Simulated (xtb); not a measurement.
# SnH3O (SMILES [OH][SnH2]): GFN0-xTB

What is the vertical doublet–quartet gap of SnH3O at GFN0-xTB? 

The calculation is run with xtb 6.7.1.

8 further runs of the same task are left out: 8 set aside as unsound or not needed.

**1. The molecule**

SnH3O: 5 atoms, total charge 0, spin state doublet. As SMILES, `[OH][SnH2]`. Geometry: relaxed at PBE0-D4/def2-TZVP. This is one conformer, not always the lowest.

Bond lengths: O1–Sn2 1.976 Å, O1–H3 0.960 Å, Sn2–H4 1.735 Å, Sn2–H5 1.722 Å. Angles: O1–Sn2–H4 106.9°, O1–Sn2–H5 101.9°, Sn2–O1–H3 113.3°, H4–Sn2–H5 111.7°.

**2. Energy and forces at GFN0-xTB**

.CHRG reads:

```
0
```

.UHF reads:

```
1
```

geom.xyz reads:

```xyz
5
H3OSn
O      0.707400    -0.732900     0.861900
Sn     0.104500     0.308800    -0.705500
H      0.368600    -1.631300     0.873200
H     -1.606800     0.061300    -0.845900
H      0.476300     1.920400    -0.224900
```

Command:

```sh
$ xtb geom.xyz --grad --json --gfn 0 > run.log
```

The log of the run:

```text
* xtb version 6.7.1
[...]
          :  # basis functions                  20          :
[...]
          :  # electrons                        13          :
[...]
 Zeroth order Hamiltonian       ...        0 min,  0.000 sec ( 11.579%)
[...]
         ::                     SUMMARY                     ::
         :::::::::::::::::::::::::::::::::::::::::::::::::::::
         :: total energy              -7.262676444651 Eh    ::
         :: gradient norm              0.034334580795 Eh/a0 ::
         :: HOMO-LUMO gap              4.762273247804 eV    ::
         ::.................................................::
         :: H0 energy                 -7.236223779994 Eh    ::
         :: repulsion energy           0.028484172544 Eh    ::
         :: electrostat energy        -0.054306966709 Eh    ::
         :: -> Gsolv                   0.000000000000 Eh    ::
         ::    -> Gsasa                0.000000000000 Eh    ::
         ::    -> Gshift               0.000000000000 Eh    ::
         :: dispersion energy         -0.000629870492 Eh    ::
         :: short-range corr.          0.000000000000 Eh    ::
         :: add. restraining           0.000000000000 Eh    ::
         :: total charge              -0.000000000000 e     ::
         :::::::::::::::::::::::::::::::::::::::::::::::::::::
[...]
         7        1.0000           -0.3850679             -10.4782 (HOMO)
         8                         -0.2100576              -5.7160 (LUMO)
[...]
     #   Z          covCN         q      C6AA      α(0)
     1   8 O        1.576    -0.661    26.521     6.962
     2  50 Sn       2.627     0.502   376.719    38.389
     3   1 H        0.824     0.303     0.709     1.321
     4   1 H        0.917    -0.083     4.991     3.494
     5   1 H        0.921    -0.062     4.404     3.282
[...]
     #   Z sym  total        # sym  WBO       # sym  WBO       # sym  WBO
 ---------------------------------------------------------------------------
     1   8 O    2.347 --     2 Sn   1.169     3 H    0.973     4 H    0.107
     2  50 Sn   2.830 --     1 O    1.169     5 H    0.831     4 H    0.826
     3   1 H    0.983 --     1 O    0.973
     4   1 H    0.990 --     2 Sn   0.826     1 O    0.107
     5   1 H    0.989 --     2 Sn   0.831
 ---------------------------------------------------------------------------
[...]
          | TOTAL ENERGY               -7.262676444651 Eh   |
          | GRADIENT NORM               0.034334580795 Eh/α |
          | HOMO-LUMO GAP               4.762273247804 eV   |
           -------------------------------------------------
[...]
```

Standard error:

```text
normal termination of xtb
```

Wall time 0.03 s (1 thread of Intel Xeon Platinum 8559C (Emerald Rapids), shared host).

**3. The quartet, same level**

coord reads:

```
$coord angs
     0.7074000    -0.7329000     0.8619000  O
     0.1045000     0.3088000    -0.7055000  Sn
     0.3686000    -1.6313000     0.8732000  H
    -1.6068000     0.0613000    -0.8459000  H
     0.4763000     1.9204000    -0.2249000  H
$end
```

Command:

```sh
$ xtb coord --grad -u 3 --gfn 0 | tee coord.out
```

The log of the run:

```text
* xtb version 6.7.1
[...]
          :  # basis functions                  20          :
[...]
          :  # electrons                        13          :
[...]
 Zeroth order Hamiltonian       ...        0 min,  0.000 sec ( 14.909%)
[...]
         ::                     SUMMARY                     ::
         :::::::::::::::::::::::::::::::::::::::::::::::::::::
         :: total energy              -7.031990667642 Eh    ::
         :: gradient norm              0.088122375910 Eh/a0 ::
         :: HOMO-LUMO gap              1.336772343927 eV    ::
         ::.................................................::
         :: H0 energy                 -7.005538002985 Eh    ::
         :: repulsion energy           0.028484172544 Eh    ::
         :: electrostat energy        -0.054306966709 Eh    ::
         :: -> Gsolv                   0.000000000000 Eh    ::
         ::    -> Gsasa                0.000000000000 Eh    ::
         ::    -> Gshift               0.000000000000 Eh    ::
         :: dispersion energy         -0.000629870492 Eh    ::
         :: short-range corr.          0.000000000000 Eh    ::
         :: add. restraining           0.000000000000 Eh    ::
         :: total charge              -0.000000000000 e     ::
         :::::::::::::::::::::::::::::::::::::::::::::::::::::
[...]
         8        1.0000           -0.2100576              -5.7160 (HOMO)
         9                         -0.1609321              -4.3792 (LUMO)
[...]
     #   Z          covCN         q      C6AA      α(0)
     1   8 O        1.576    -0.661    26.521     6.962
     2  50 Sn       2.627     0.502   376.719    38.389
     3   1 H        0.824     0.303     0.709     1.321
     4   1 H        0.917    -0.083     4.991     3.494
     5   1 H        0.921    -0.062     4.404     3.282
[...]
     #   Z sym  total        # sym  WBO       # sym  WBO       # sym  WBO
 ---------------------------------------------------------------------------
     1   8 O    2.036 --     3 H    1.008     2 Sn   0.817     4 H    0.108
                             5 H    0.102
     2  50 Sn   2.837 --     5 H    0.830     4 H    0.819     1 O    0.817
                             3 H    0.370
     3   1 H    1.389 --     1 O    1.008     2 Sn   0.370
     4   1 H    0.988 --     2 Sn   0.819     1 O    0.108
     5   1 H    0.991 --     2 Sn   0.830     1 O    0.102
 ---------------------------------------------------------------------------
[...]
          | TOTAL ENERGY               -7.031990667642 Eh   |
          | GRADIENT NORM               0.088122375910 Eh/α |
          | HOMO-LUMO GAP               1.336772343927 eV   |
           -------------------------------------------------
[...]
```

Standard error:

```text
normal termination of xtb
```

Wall time 0.034 s (1 thread of Intel Xeon Platinum 8559C (Emerald Rapids), shared host).

**4. Outcome**

At GFN0-xTB:

```
                                        quantity         value
                           doublet: total energy   -7.26268 Eh
                          doublet: dipole moment        2.09 D
            doublet: HOMO energy (partly filled)     -10.48 eV
                            doublet: LUMO energy      -5.72 eV
                      doublet: dispersion energy  -1.65 kJ/mol
               doublet: largest force on an atom    1.491 eV/Å
         doublet: mean polarisability (D4 model)    53.4 bohr³
                           quartet: total energy   -7.03199 Eh
                          quartet: dipole moment        4.34 D
            quartet: HOMO energy (partly filled)      -5.72 eV
                            quartet: LUMO energy      -4.38 eV
                      quartet: dispersion energy  -1.65 kJ/mol
               quartet: largest force on an atom    3.093 eV/Å
         quartet: mean polarisability (D4 model)    53.4 bohr³
vertical energy of the quartet above the doublet      6.277 eV
```

The method runs without spin polarisation, so open shells lack the exchange term that lowers high spin: such gaps come out too high and can have the wrong sign. The largest force (doublet) is 1.49 eV/Å: the shape isn't a stationary point for this species at this level. At this shape the quartet lies 6.28 eV (145 kcal/mol) above the doublet.
